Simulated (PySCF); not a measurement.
# C3H9Nd (Nd(CH3)3): the cost of one run

Method: r2SCAN, Nd lcecp-1-SVP with ECP49, C def2-SVP, H def2-SVP; scalar-relativistic core potentials, no spin–orbit coupling; program: PySCF 2.14.0.

4 further runs of the same task are left out: 2 for a known fault of the program, 1 that didn't finish, 1 set aside as unsound or not needed.

### Step 1. The starting structure

13 atoms, charge 0, spin multiplicity 1.

Bond lengths: Nd1–C2 2.510 Å, Nd1–C6 2.510 Å, Nd1–C10 2.510 Å, C2–H3 1.090 Å, C2–H4 1.090 Å, C2–H5 1.090 Å, C6–H7 1.090 Å, C6–H8 1.090 Å, C6–H9 1.090 Å, C10–H11 1.090 Å, C10–H12 1.090 Å, C10–H13 1.090 Å. Angles: C2–Nd1–C6 120.0°, C2–Nd1–C10 120.0°, C6–Nd1–C10 120.0°, Nd1–C2–H3 109.5°, Nd1–C2–H4 109.5°, Nd1–C2–H5 109.5°, H3–C2–H4 109.5°, H3–C2–H5 109.5°, H4–C2–H5 109.5°, Nd1–C6–H7 109.5°, Nd1–C6–H8 109.5°, Nd1–C6–H9 109.5°, H7–C6–H8 109.5°, H7–C6–H9 109.5°, H8–C6–H9 109.5°, Nd1–C10–H11 109.5°, Nd1–C10–H12 109.5°, Nd1–C10–H13 109.5° and more.

As a file:

```mol
C3H9Nd
  3D, bonds by distance, orders not assigned

 13 12  0  0  0  0  0  0  0  0999 V2000
    0.0000    0.0000    0.0000 Nd  0  0
    2.5104    0.0000    0.0000 C   0  0
    2.8737    0.5138   -0.8900 H   0  0
    2.8737    0.5138    0.8900 H   0  0
    2.8737   -1.0277    0.0000 H   0  0
   -1.2552    2.1740    0.0000 C   0  0
   -1.8818    2.2317   -0.8900 H   0  0
   -1.8818    2.2317    0.8900 H   0  0
   -0.5468    3.0025    0.0000 H   0  0
   -1.2552   -2.1740    0.0000 C   0  0
   -0.9918   -2.7456   -0.8900 H   0  0
   -0.9918   -2.7456    0.8900 H   0  0
   -2.3268   -1.9748    0.0000 H   0  0
  1  2  8  0
  1  6  8  0
  1 10  8  0
  2  3  8  0
  2  4  8  0
  2  5  8  0
  6  7  8  0
  6  8  8  0
  6  9  8  0
 10 11  8  0
 10 12  8  0
 10 13  8  0
M  END
```

Formal oxidation states: Nd +3. Each metal's 3 4f electrons lie in its core potential, so multiplicities, spins and levels count the valence alone.

### Step 2. SCF at the start, singlet

File run.py (the lines that set the calculation):

```python
mol = gto.M(atom='''
Nd     0.00000     0.00000     0.00000
C      2.51040     0.00000     0.00000
H      2.87370     0.51380    -0.89000
H      2.87370     0.51380     0.89000
H      2.87370    -1.02770     0.00000
C     -1.25520     2.17400     0.00000
H     -1.88180     2.23170    -0.89000
H     -1.88180     2.23170     0.89000
H     -0.54680     3.00250     0.00000
C     -1.25520    -2.17400     0.00000
H     -0.99180    -2.74560    -0.89000
H     -0.99180    -2.74560     0.89000
H     -2.32680    -1.97480     0.00000''',
    basis={'Nd': 'lcecp-1-SVP', 'C': 'def2-SVP', 'H': 'def2-SVP'},
    ecp={'Nd': 'lcecp-1-SVP'},
    charge=0, spin=0)
mf = dft.RKS(mol, xc='R2SCAN')
mf.grids.atom_grid = (50, 194)  # f atoms: unpruned, at least (60, 302)
mf = mf.density_fit()  # fitting sets: Nd AutoAux, C def2-universal-JKFIT, H def2-universal-JKFIT
mf.conv_tol = 1e-08; mf.max_cycle = 55
mf.kernel(dm0)  # dm0: free metal ions and neutral atoms
```

Command:

```
OMP_NUM_THREADS=2 python run.py
```

What time and memory should one allow on 2 threads of AMD EPYC 7R13 (Zen 3), shared host?

About 7.7 s, with a peak of 0.83 GiB.
